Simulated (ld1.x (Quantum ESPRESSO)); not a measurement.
# Dy: generating and testing a PAW potential

Task: generate the file, and judge it by its errors in other configurations, its logarithmic derivatives, its ghosts and its cutoff.

Method: ld1.x (Quantum ESPRESSO) 7.5, PBEsol, scalar-relativistic.

2 further runs of the same task are left out: 1 that didn't finish, 1 set aside as unsound or not needed.

**1. The design**

The settings as typed:

- element: dysprosium (Dy, Z = 66)
- type: PAW
- frozen core: [Kr] 4d10 5s2
- valence charge: 18
- reference configuration: 4f10 5p6 5d0 6s0 6p0 (charge +2)
- partial waves: 6s (bound, empty): rcut 2.20, rcutus 2.55 bohr; 6s channel at 1.2 Ry: rcut 2.20, rcutus 2.55 bohr; 5p (bound): rcut 1.95, rcutus 2.50 bohr; 6p (bound, empty): rcut 1.95, rcutus 2.50 bohr; 5d (bound, empty): rcut 1.60, rcutus 2.10 bohr; 5d channel at -0.6 Ry: rcut 1.60, rcutus 2.10 bohr; 4f (bound): rcut 0.95, rcutus 1.25 bohr; 4f channel at -0.45 Ry: rcut 0.95, rcutus 1.25 bohr
- local potential: all-electron potential smoothed inside 1.65 bohr (lloc = -1)
- core correction: Bessel-smoothed model core, default radius (core density twice the valence density)
- augmentation charge: PSQ, inside the norm-conserving radii

The nodes and maxima of the atom's own shells, from an earlier all-electron run, set the scale for the radii.

All-electron outer shells of the reference configuration (PBEsol, scalar-relativistic, ld1.x):

| shell | level (eV) | outermost node (bohr) | outermost maximum (bohr) |
| --- | --- | --- | --- |
| 4d | -166.82 | 0.26 | 0.53 |
| 5s | -63.07 | 0.63 | 1.16 |
| 5p | -39.42 | 0.67 | 1.33 |
| 4f | -17.10 | – | 0.54 |
| 6s | -14.33 | 1.55 | 3.04 |
| 5d | -13.49 | 0.76 | 1.91 |
| 6p | -9.98 | 1.85 | 3.75 |

**2. The generation run**

The input, Dy.in:

```
 &input
   title='Dy', zed=66., rel=1, dft='PBESOL', iswitch=3,
   config='[Xe] 4f10 5d0 6s0 6p0',
   nld=4, rlderiv=2.75, eminld=-5.0, emaxld=5.0, deld=0.02
 /
 &inputp
   pseudotype=3, lpaw=.true., tm=.true., lloc=-1, rcloc=1.65,
   nlcc=.true., new_core_ps=.true.,
   which_augfun='PSQ', rmatch_augfun_nc=.true.,
   file_pseudopw='Dy.UPF', file_wfcaegen='ae.wfc', file_wfcncgen='nc.wfc', file_beta='beta', file_chi='chi', file_wfcusgen='us.wfc'
 /
8
6S  1  0   0.00   0.00  2.20  2.55  0.0
6S  1  0   0.00   1.20  2.20  2.55  0.0
5P  2  1   6.00   0.00  1.95  2.50  0.0
6P  3  1   0.00   0.00  1.95  2.50  0.0
5D  3  2   0.00   0.00  1.60  2.10  0.0
5D  3  2   0.00  -0.60  1.60  2.10  0.0
4F  4  3  10.00   0.00  0.95  1.25  0.0
4F  4  3   0.00  -0.45  0.95  1.25  0.0
 &test
   configts(1)='4f10 5p6 5d0 6s0 6p0'
 /
```

The run is started by

```bash
$ ld1.x < Dy.in > Dy.out
```

Output in Dy.out (without the banner and most projector matrices):

```text
     Program LD1 v.7.5
     --------------------------- All-electron run ----------------------------

     Dy
     scalar relativistic calculation

     atomic number is 66.00
     dft =PBESOL   lsd =0 sic =0 latt =0  beta=0.20 tr2=1.0E-14
     Exchange-correlation= PBESOL
                           (   1   4  10   8   0   0   0)
     mesh =1265 r(mesh) = 100.51885 a.u. xmin = -7.00 dx = 0.01250
     1 Ry =  13.60569312 eV, c = 137.03599908

     n l     nl                  e(Ry)          e(Ha)          e(eV)
     1 0     1S 1( 2.00)     -3943.5751     -1971.7875    -53655.0724
     2 0     2S 1( 2.00)      -657.5723      -328.7861     -8946.7265
     2 1     2P 1( 6.00)      -583.6126      -291.8063     -7940.4538
     3 0     3S 1( 2.00)      -147.1426       -73.5713     -2001.9769
     3 1     3P 1( 6.00)      -124.4426       -62.2213     -1693.1282
     4 0     4S 1( 2.00)       -29.9032       -14.9516      -406.8542
     4 1     4P 1( 6.00)       -22.4313       -11.2156      -305.1931
     3 2     3D 1(10.00)       -95.2510       -47.6255     -1295.9552
     5 0     5S 1( 2.00)        -4.6359        -2.3180       -63.0751
     5 1     5P 1( 6.00)        -2.8972        -1.4486       -39.4181
     4 2     4D 1(10.00)       -12.2611        -6.1306      -166.8213
     4 3     4F 1(10.00)        -1.2571        -0.6286       -17.1037
     5 2     5D 1( 0.00)        -0.9915        -0.4958       -13.4907
     6 0     6S 1( 0.00)        -1.0534        -0.5267       -14.3325
     6 1     6P 1( 0.00)        -0.7334        -0.3667        -9.9782

     final scf error:  7.9E-15 reached in  28 iterations

     Etot =  -24305.178124 Ry,  -12152.589062 Ha, -330688.794851 eV

     Ekin =   26222.694147 Ry,   13111.347074 Ha,  356777.929423 eV
     Encl =  -59425.715494 Ry,  -29712.857747 Ha, -808528.048628 eV
     Eh   =    9415.217225 Ry,    4707.608613 Ha,  128100.556255 eV
     Exc  =    -517.374002 Ry,    -258.687001 Ha,   -7039.231900 eV

     normalization and overlap integrals

     s(1S/1S) =  1.000000  <r> =   0.0211  <r2> =    0.0006  r(max) =   0.0134
     s(2S/2S) =  1.000000  <r> =   0.0898  <r2> =    0.0095  r(max) =   0.0760
     s(2P/2P) =  1.000000  <r> =   0.0795  <r2> =    0.0077  r(max) =   0.0614
     s(3S/3S) =  1.000000  <r> =   0.2346  <r2> =    0.0629  r(max) =   0.2145
     s(3P/3P) =  1.000000  <r> =   0.2335  <r2> =    0.0632  r(max) =   0.2118
     s(4S/4S) =  1.000000  <r> =   0.5301  <r2> =    0.3172  r(max) =   0.4955
     s(4P/4P) =  1.000000  <r> =   0.5618  <r2> =    0.3592  r(max) =   0.5145
     s(3D/3D) =  1.000000  <r> =   0.2121  <r2> =    0.0528  r(max) =   0.1734
     s(5S/5S) =  1.000000  <r> =   1.2996  <r2> =    1.9016  r(max) =   1.1593
     s(5P/5P) =  1.000000  <r> =   1.5335  <r2> =    2.6723  r(max) =   1.3302
     s(4D/4D) =  1.000000  <r> =   0.6101  <r2> =    0.4323  r(max) =   0.5341
     s(4F/4F) =  1.000000  <r> =   0.8663  <r2> =    1.0196  r(max) =   0.5408
     s(5D/5D) =  1.000000  <r> =   2.4531  <r2> =    7.0693  r(max) =   1.9114
     s(6S/6S) =  1.000000  <r> =   3.3873  <r2> =   12.8351  r(max) =   3.0354
     s(6P/6P) =  1.000000  <r> =   4.1998  <r2> =   19.7626  r(max) =   3.7541

     ------------------------ End of All-electron run ------------------------

     --------------------- Generating PAW atomic setup --------------------

      Generating local potential from pseudized AE potential:
      Matching radius rcloc =   1.6500

      Local pseudo, rcloc= 1.666 Estimated cut-off energy=     8.62 Ry

      Computing core charge for nlcc:

       r > 0.77 : true rho core
      Core charge pseudized with two Bessel functions
      Integrated core pseudo-charge :  28.34
      Wfc-us  6S rcutus= 2.548  Estimated cut-off energy=    18.34 Ry
      Wfc-us  6S rcutus= 2.548  Estimated cut-off energy=     9.12 Ry
      Wfc-us  5P rcutus= 2.485  Estimated cut-off energy=    13.89 Ry
      Wfc-us  6P rcutus= 2.485  Estimated cut-off energy=    26.04 Ry
      Wfc-us  5D rcutus= 2.086  Estimated cut-off energy=    25.70 Ry
      Wfc-us  5D rcutus= 2.086  Estimated cut-off energy=    26.54 Ry
      Wfc-us  4F rcutus= 1.265  Estimated cut-off energy=    98.93 Ry
      Wfc-us  4F rcutus= 1.265  Estimated cut-off energy=   110.97 Ry

     Required augmentation: PSQ   radius:    2.550000

     Q pseudized with Bessel functions
     Expected ecutrho=     610.5303 due to l1=  3   l2=  3

     Estimated PAW energy = -713.252260 Ryd

     The PAW screened D coefficients
     6.30094     0.33516     0.00000     0.00000     0.00000     0.00000
     0.00000     0.00000
     0.33516     0.50557     0.00000     0.00000     0.00000     0.00000
     0.00000     0.00000
     0.00000     0.00000     0.43305     1.67062     0.00000     0.00000
     0.00000     0.00000
     0.00000     0.00000     1.67062     1.36223     0.00000     0.00000
     0.00000     0.00000
     0.00000     0.00000     0.00000     0.00000     0.29738     0.24126
     0.00000     0.00000
     0.00000     0.00000     0.00000     0.00000     0.24126     0.19660
     0.00000     0.00000
     0.00000     0.00000     0.00000     0.00000     0.00000     0.00000
    -4.13178    -2.17264
     0.00000     0.00000     0.00000     0.00000     0.00000     0.00000
    -2.17264    -1.13522

     The PAW descreened D coefficients (US)
     0.63482     1.08910     0.00000     0.00000     0.00000     0.00000
     0.00000     0.00000
     1.08910     1.75818     0.00000     0.00000     0.00000     0.00000
     0.00000     0.00000
     0.00000     0.00000     1.14210    -0.08615     0.00000     0.00000
     0.00000     0.00000
     0.00000     0.00000    -0.08615    -4.03730     0.00000     0.00000
     0.00000     0.00000
     0.00000     0.00000     0.00000     0.00000     0.07775     0.06410
     0.00000     0.00000
     0.00000     0.00000     0.00000     0.00000     0.06410     0.05348
     0.00000     0.00000
     0.00000     0.00000     0.00000     0.00000     0.00000     0.00000
     3.78127     2.53572
     0.00000     0.00000     0.00000     0.00000     0.00000     0.00000
     2.53572     1.66557

     ------------------- End of pseudopotential generation -------------------

     [... the all-electron block is printed once more ...]


     Computing logarithmic derivative in   2.76382

       Warning: n=1, l=0 expected 0 nodes, found 1
       Setting wfc to zero for this iteration
       (This warning will only be printed once per wavefunction)

       Zero norm: self consistency problem; state:  4 (l=  0, j=0.0)
     Computing logarithmic derivative in   2.76382
     Computing the partial wave expansion
     R is outside the sphere for l=    0 j= 0.00
     R is outside the sphere for l=    0 j= 0.00
     R is outside the sphere for l=    1 j= 0.00
     R is outside the sphere for l=    1 j= 0.00
     R is outside the sphere for l=    2 j= 0.00
     R is outside the sphere for l=    2 j= 0.00
     R is outside the sphere for l=    3 j= 0.00
     R is outside the sphere for l=    3 j= 0.00

     ---------------------- Testing the pseudopotential ----------------------

     Dy
     scalar relativistic calculation

     atomic number is 66.00   valence charge is 18.00
     dft = SLA  PW   PSX  PSC   lsd =0 sic =0 latt =0  beta=0.20 tr2=1.0E-14
     mesh =1265 r(mesh) = 100.51885 xmin = -7.00 dx = 0.01250

     n l     nl             e AE (Ry)        e PS (Ry)    De AE-PS (Ry)
     4 3     4F   1(10.00)       -1.25710       -1.25711        0.00001
     2 1     5P   1( 6.00)       -2.89718       -2.89718        0.00000
     3 2     5D   1( 0.00)       -0.99155       -0.99155        0.00000
     1 0     6S   1( 0.00)       -1.05342       -1.05342        0.00000
     3 1     6P   1( 0.00)       -0.73338       -0.73340        0.00002

     eps = 1.6E-16  iter =  6

     Etot =  -24305.178124 Ry,  -12152.589062 Ha, -330688.794851 eV
     Etotps =  -713.252262 Ry,    -356.626131 Ha,   -9704.291402 eV

     Ekin =     517.747028 Ry,     258.873514 Ha,    7044.307183 eV
     Encl =    -928.092132 Ry,    -464.046066 Ha,  -12627.336734 eV
     Ehrt =     214.466833 Ry,     107.233416 Ha,    2917.969909 eV
     Ecxc =    -517.373992 Ry,    -258.686996 Ha,   -7039.231761 eV
     (Ecc =    -103.520338 Ry,     -51.760169 Ha,   -1408.465950 eV)

     ---------------------- End of pseudopotential test ----------------------
```

It took 2 s on 1 thread, shared host. This counts the later configuration tests of the new file too.

Partial waves on a coarse radial grid (AE all-electron, PS pseudo):

```
r (bohr)    6p AE    6p PS    6s AE    6s PS
   0.128   0.0785   0.0252   0.0790   0.2516
   0.255   0.0185   0.0959   0.0191   0.4817
   0.382  -0.1469   0.2010  -0.1883   0.6747
   0.510  -0.1397   0.3247  -0.1398   0.8178
   0.638  -0.0241   0.4470   0.0375   0.9006
   0.765   0.1062   0.5484   0.2013   0.9202
   0.893   0.2078   0.6156   0.2989   0.8798
   1.020   0.2663   0.6386   0.3240   0.7879
   1.148   0.2848   0.6159   0.2914   0.6547
   1.275   0.2705   0.5522   0.2197   0.4961
   1.402   0.2320   0.4571   0.1248   0.3254
   1.530   0.1763   0.3419   0.0185   0.1540
   1.658   0.1102   0.2201  -0.0893  -0.0060
   1.785   0.0391   0.1034  -0.1915  -0.1464
   1.912  -0.0336  -0.0021  -0.2852  -0.2652
   2.040  -0.1058  -0.0940  -0.3686  -0.3624
   2.168  -0.1748  -0.1721  -0.4400  -0.4395
   2.295  -0.2388  -0.2386  -0.4987  -0.4992
   2.422  -0.2975  -0.2975  -0.5458  -0.5459
   2.550  -0.3507  -0.3507  -0.5821  -0.5821
   2.678  -0.3978  -0.3978  -0.6084  -0.6084
   2.805  -0.4383  -0.4383  -0.6254  -0.6254
   2.932  -0.4729  -0.4729  -0.6346  -0.6346
   3.060  -0.5019  -0.5019  -0.6369  -0.6369
   3.188  -0.5254  -0.5254  -0.6332  -0.6332
   3.315  -0.5433  -0.5433  -0.6244  -0.6244
```

**3. Testing the new file in other configurations**

The input, Dy.test.in:

```
 &input
   title='Dy', zed=66., rel=1, dft='PBESOL', iswitch=2,
   config='[Xe] 4f10 5d0 6s0 6p0'
 /
 &test
   file_pseudo='Dy.UPF', nconf=8,
   configts(1)='4f10 5p6 5d0 6s0 6p0',
   configts(2)='4f10 5p6 5d0 6s2 6p0',
   configts(3)='4f10 5p6 5d0 6s1 6p0',
   configts(4)='4f9 5p6 5d0 6s0 6p0',
   configts(5)='4f10 5p6 5d0.5 6s1.5 6p0',
   configts(6)='4f11 5p6 5d0 6s0 6p0',
   configts(7)='4f10 5p6 5d1 6s1 6p0',
   configts(8)='4f8 5p6 5d0 6s0 6p0'
 /
```

The run is started by

```bash
$ ld1.x < Dy.test.in > Dy.test.out
```

Dy.test.out, the pseudopotential blocks, each with the warnings that came before it:

```text
     Warning: n=1, l=0 expected 0 nodes, found 1
     ---------------------- Testing the pseudopotential ----------------------

     Dy
     scalar relativistic calculation

     atomic number is 66.00   valence charge is 18.00
     dft =SLA  PW   PSX  PSC   lsd =0 sic =0 latt =0  beta=0.20 tr2=1.0E-14
     mesh =1265 r(mesh) = 100.51885 xmin = -7.00 dx = 0.01250

     n l     nl             e AE (Ry)        e PS (Ry)    De AE-PS (Ry)
     4 3     4F   1(10.00)       -1.25710       -1.25711        0.00001
     2 1     5P   1( 6.00)       -2.89718       -2.89718        0.00000
     3 2     5D   1( 0.00)       -0.99155       -0.99155        0.00000
     1 0     6S   1( 0.00)       -1.05342       -1.05342        0.00000
     3 1     6P   1( 0.00)       -0.73338       -0.73340        0.00002

     eps = 1.6E-16  iter =  6

     Etot =  -24305.178124 Ry,  -12152.589062 Ha, -330688.794851 eV
     Etotps =  -713.252262 Ry,    -356.626131 Ha,   -9704.291402 eV

     Ekin =     517.747028 Ry,     258.873514 Ha,    7044.307183 eV
     Encl =    -928.092132 Ry,    -464.046066 Ha,  -12627.336734 eV
     Ehrt =     214.466833 Ry,     107.233416 Ha,    2917.969909 eV
     Ecxc =    -517.373992 Ry,    -258.686996 Ha,   -7039.231761 eV
     (Ecc =    -103.520338 Ry,     -51.760169 Ha,   -1408.465950 eV)

     ---------------------- End of pseudopotential test ----------------------
```

7 tests gave no usable energy difference (4f10 5p6 5d0 6s2 6p0; 4f10 5p6 5d0 6s1 6p0; 4f9 5p6 5d0 6s0 6p0; 4f10 5p6 5d0.5 6s1.5 6p0; others); the test run stopped with "negative rho".

**4. Scattering by logarithmic derivatives**

Taken from the files of the generation run. The phase is arctan(r·u′/u) with u = r·R, unwrapped, with energies in Ry. A pole is an energy at which the radial function vanishes at the test radius. The pseudo phase is shifted by a multiple of π to meet the all-electron one at the reference energy. Levels narrower than the energy grid can be missing from the poles. Left out: s, p, where the overlap operator is not positive , so their phases aren't trusted. The last column is the largest difference on the grid between −1 and +1 Ry.

| channel | radius (bohr) | reference (Ry) | poles AE | poles PS | window around the reference with phases within 0.05 rad (Ry) | largest difference near zero (rad) |
| --- | --- | --- | --- | --- | --- | --- |
| d | 2.76 | -0.99 | -0.11 | -0.11 | below 2.4 | 0.001 |
| f | 2.76 | -1.26 | -1.22, 2.98 | -1.22, 2.98 | the whole range | 0.000 |

Phases (rad) along the scan:

```
E (Ry)    d AE    d PS    f AE    f PS
 -5.00   1.386   1.386   1.406   1.406
 -4.48   1.371   1.371   1.396   1.396
 -3.96   1.353   1.352   1.385   1.385
 -3.44   1.327   1.327   1.370   1.370
 -2.92   1.289   1.289   1.352   1.352
 -2.40   1.225   1.225   1.327   1.327
 -1.88   1.086   1.086   1.285   1.285
 -1.36   0.531   0.531   1.036   1.036
 -0.84  -1.111  -1.111  -1.877  -1.877
 -0.32  -1.506  -1.506  -2.005  -2.005
  0.20  -1.640  -1.640  -2.252  -2.252
  0.72  -1.733  -1.734  -3.018  -3.018
  1.24  -1.836  -1.838  -4.092  -4.092
  1.76  -2.010  -2.015  -4.460  -4.460
  2.28  -2.477  -2.507  -4.606  -4.606
  2.80  -3.679  -3.738  -4.690  -4.689
  3.32  -4.283  -4.309  -4.751  -4.751
  3.84  -4.479  -4.495  -4.809  -4.808
  4.36  -4.572  -4.585  -4.877  -4.874
  4.88  -4.628  -4.641  -4.982  -4.975
```

**5. Plane-wave convergence, by spherical Bessel functions**

A separate test, outside the generator: the pseudo-atom's Hamiltonian at the reference potential is diagonalised in spherical Bessel functions j_l(qr) that vanish at 20 bohr, with q² up to the cutoff.

No cutoffs are read. The overlap operator is not positive in s, p (lowest eigenvalue -0.168), so the test is not defined there. The ghost test is not conclusive.

**6. What came out**

| quantity | value |
| --- | --- |
| cutoffs | not determined |
| bound ghosts | not determined |
| configuration tests | no usable energy difference |
| largest phase difference near zero energy, channels read | 0.001 rad |
| lowest eigenvalue of the overlap (Bessel basis) | -0.168 (p) |
| density cutoff estimated by the generator | 611 Ry |

The overlap operator is not positive definite in s, p, so a plane-wave run would break down once the basis is large enough. The test run broke off, so later configurations gave nothing; no test gave an energy difference. No cutoffs are read. Ghosts could not be judged. Near zero energy the phases of the channels with partial waves that could be evaluated agree within 0.001 rad. All of this concerns the isolated atom, not yet a solid.
